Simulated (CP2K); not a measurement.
# SiNH2Cl2 (SMILES N[Si](Cl)Cl) at PM6

What is the energy difference between two shapes of SiNH2Cl2 at PM6? 

The calculation is run with CP2K 2026.2.

1 further run of the same task is left out (set aside as unsound or not needed).

### 1 The system as given

SiNH2Cl2: 6 atoms, total charge 0, spin state doublet. As SMILES, `N[Si](Cl)Cl`. The coordinates come from a PBE0-D4/def2-TZVP relaxation. This is one conformer, not always the lowest.

Bond lengths: N1–Si2 1.704 Å, Si2–Cl3 2.059 Å, Si2–Cl4 2.060 Å, N1–H5 1.008 Å, N1–H6 1.008 Å. Angles: N1–Si2–Cl3 107.0°, N1–Si2–Cl4 107.0°, Cl3–Si2–Cl4 111.6°, Si2–N1–H5 120.2°, Si2–N1–H6 120.2°, H5–N1–H6 112.6°.

### 2 The energy at PM6

The input, job.inp:

```
&GLOBAL
   PROJECT job
   RUN_TYPE ENERGY
   PRINT_LEVEL MEDIUM
&END GLOBAL

&FORCE_EVAL
   METHOD QUICKSTEP
   &DFT
      MULTIPLICITY 2
      UKS T
      &QS
         METHOD PM6
         EPS_DEFAULT 1.0E-10
         &SE
            &COULOMB
               CUTOFF [angstrom] 50
               RC_RANGE [angstrom] 0
            &END COULOMB
            &EXCHANGE
               CUTOFF [angstrom] 50
               RC_RANGE [angstrom] 0
            &END EXCHANGE
         &END SE
      &END QS
      ! no periodic images
      &POISSON
         PERIODIC NONE
         POISSON_SOLVER ANALYTIC
      &END POISSON
      ! SCF settings
      &SCF
         SCF_GUESS ATOMIC
         EPS_SCF 1.0E-06
         MAX_SCF 150
         ADDED_MOS 8
         &DIAGONALIZATION
            ALGORITHM STANDARD
         &END DIAGONALIZATION
         &MIXING
            METHOD DIRECT_P_MIXING
            ALPHA 0.4
         &END MIXING
      &END SCF
      &PRINT
         &MOMENTS
            PERIODIC F
            REFERENCE COM
            MAX_MOMENT 1
         &END MOMENTS
         &MO ON
            ENERGIES T
            OCCUPATION_NUMBERS T
            NDIGITS 6
            &EACH
               QS_SCF 0
            &END EACH
            ADD_LAST NUMERIC
         &END MO
         &HIRSHFELD OFF
         &END HIRSHFELD
      &END PRINT
   &END DFT
   ! atoms, cell and kinds
   &SUBSYS
      ! vacuum box
      &CELL
         ABC 17.9 19.4 18.8
         PERIODIC NONE
      &END CELL
      &COORD
         UNIT bohr
         N     -0.0839038     1.6918718    -0.2902619
         Si    -0.6417510    -1.3254539     0.6863485
         Cl     2.4570219    -2.4454946     2.7574884
         Cl    -1.0848918    -3.4952374    -2.5142806
         H      0.5875159     2.9861452     0.9357924
         H     -1.1544337     2.4670375    -1.6622031
      &END COORD
      &TOPOLOGY
         &CENTER_COORDINATES
         &END CENTER_COORDINATES
      &END TOPOLOGY
   &END SUBSYS
&END FORCE_EVAL
```

Launch:

```bash
$ OMP_NUM_THREADS=1 cp2k.psmp -i job.inp -o job.out
```

Output:

```text
CP2K| version string:                                       CP2K version 2026.2
[...]
 GLOBAL| Method name                                                        CP2K
[...]
 GLOBAL| Run type                                                         ENERGY
[...]
                             - Atoms:                                          6
[...]
                             - Spherical basis functions:                     33
[...]
 Number of electrons:                                                         13
[...]
     1 P_Mix/Diag. 0.40E+00    0.0     0.47386679       -25.3716155111 -2.54E+01
[...]
    17 DIIS/Diag.  0.36E-06    0.0     0.00000094       -29.0530748468 -3.36E-11
  *** SCF run converged in    17 steps ***
  Core-core repulsion energy [eV]:                           1170.51709036133298
  Core Hamiltonian energy [eV]:                             -1263.45363879530441
  Two-electron integral energy [eV]:                        -1395.27564686865344
  Electronic energy [eV]:                                   -1961.09146222963136
  Total energy [eV]:                                         -790.57437186829804
  Atomic reference energy [eV]:                               788.32572160166478
  Heat of formation [kcal/mol]:                               -51.85511113938067
[...]
 SE_DIPOLE| Moment [Debye]          1.40779081      -2.85017947      -0.37795155
 SE_DIPOLE| Derivative [a.u.]       0.00000000       0.00000000       0.00000000
 ENERGY| Total FORCE_EVAL ( QS ) energy [hartree]            -29.053074846754534
[...]
```

Run time: 0.3 s. Hardware: 1 thread of Arm Neoverse V1, shared host.

### 3 The distorted shape at the same level

The input, job.inp:

```
&GLOBAL
    PROJECT_NAME job
    RUN_TYPE ENERGY
    PRINT_LEVEL MEDIUM
&END

&FORCE_EVAL
    METHOD QS
    &DFT
        CHARGE 0
        MULTIPLICITY 2
        UNRESTRICTED_KOHN_SHAM T
        &QS
            METHOD PM6
            EPS_DEFAULT 1.0E-10
            &SE
                &COULOMB
                    CUTOFF [angstrom] 50
                    RC_RANGE [angstrom] 0
                &END
                &EXCHANGE
                    CUTOFF [angstrom] 50
                    RC_RANGE [angstrom] 0
                &END
            &END
        &END
        &POISSON
            PERIODIC NONE
            POISSON_SOLVER ANALYTIC
        &END
        &SCF
            SCF_GUESS ATOMIC
            EPS_SCF 1.0E-06
            MAX_SCF 150
            ADDED_MOS 8
            &DIAGONALIZATION
                ALGORITHM STANDARD
            &END
            &MIXING
                METHOD DIRECT_P_MIXING
                ALPHA 0.4
            &END
        &END
        &PRINT
            &MOMENTS
                PERIODIC F
                REFERENCE COM
                MAX_MOMENT 1
            &END
            &MO ON
                ENERGIES T
                OCCUPATION_NUMBERS T
                NDIGITS 6
                &EACH
                    QS_SCF 0
                &END
                ADD_LAST NUMERIC
            &END
            &HIRSHFELD OFF
            &END
        &END
    &END
    &SUBSYS
        &CELL
            ABC [angstrom] 17.9 19.4 18.8
            PERIODIC NONE
        &END
        &COORD
            UNIT bohr
            N     -0.0641203     1.7336971    -0.3336236
            Si    -0.7342739    -1.3023955     0.7735934
            Cl     2.4909614    -2.4402733     2.7328992
            Cl    -1.0968235    -3.4651322    -2.5170925
            H      0.6031193     2.9465101     0.9231955
            H     -1.1806650     2.4645600    -1.6811268
        &END
        &TOPOLOGY
            &CENTER_COORDINATES
            &END
        &END
    &END
&END
```

Launch:

```bash
$ OMP_NUM_THREADS=1 cp2k.psmp -i job.inp > job.out 2>&1
```

Output:

```text
CP2K| version string:                                       CP2K version 2026.2
[...]
 GLOBAL| Method name                                                        CP2K
[...]
 GLOBAL| Run type                                                         ENERGY
[...]
                             - Atoms:                                          6
[...]
                             - Spherical basis functions:                     33
[...]
 Number of electrons:                                                         13
[...]
     1 P_Mix/Diag. 0.40E+00    0.0     0.47444664       -25.4003298656 -2.54E+01
[...]
    20 DIIS/Diag.  0.87E-07    0.0     0.00000051       -29.0463707293 -4.36E-12
  *** SCF run converged in    20 steps ***
  Core-core repulsion energy [eV]:                           1166.35256298228637
  Core Hamiltonian energy [eV]:                             -1263.41574993377981
  Two-electron integral energy [eV]:                        -1386.65751320888171
  Electronic energy [eV]:                                   -1956.74450653822078
  Total energy [eV]:                                         -790.39194355593429
  Atomic reference energy [eV]:                               788.32572160166478
  Heat of formation [kcal/mol]:                               -47.64821398291015
[...]
 SE_DIPOLE| Moment [Debye]          1.75414995      -2.78908856      -0.70522792
 SE_DIPOLE| Derivative [a.u.]       0.00000000       0.00000000       0.00000000
 ENERGY| Total FORCE_EVAL ( QS ) energy [hartree]            -29.046370729340826
[...]
```

It took 0.3 s on 1 thread of Arm Neoverse V1, shared host.

### 4 What came out

Level: PM6.

| quantity | value |
| --- | --- |
| first shape: total energy | -29.05307 Eh |
| first shape: dipole moment | 3.20 D |
| first shape: HOMO energy (highest over α and β) | -7.57 eV |
| first shape: LUMO energy (lowest over α and β) | -1.76 eV |
| first shape: heat of formation | -51.9 kcal/mol |
| distorted shape: total energy | -29.04637 Eh |
| distorted shape: dipole moment | 3.37 D |
| distorted shape: HOMO energy (highest over α and β) | -7.77 eV |
| distorted shape: LUMO energy (lowest over α and β) | -1.99 eV |
| distorted shape: heat of formation | -47.6 kcal/mol |
| energy change with the atoms displaced | 0.182 eV |

What this shows: With the atoms displaced the energy rises by 0.18 eV (4.2 kcal/mol). The first shape isn't relaxed at this level, so the change isn't measured from a minimum.
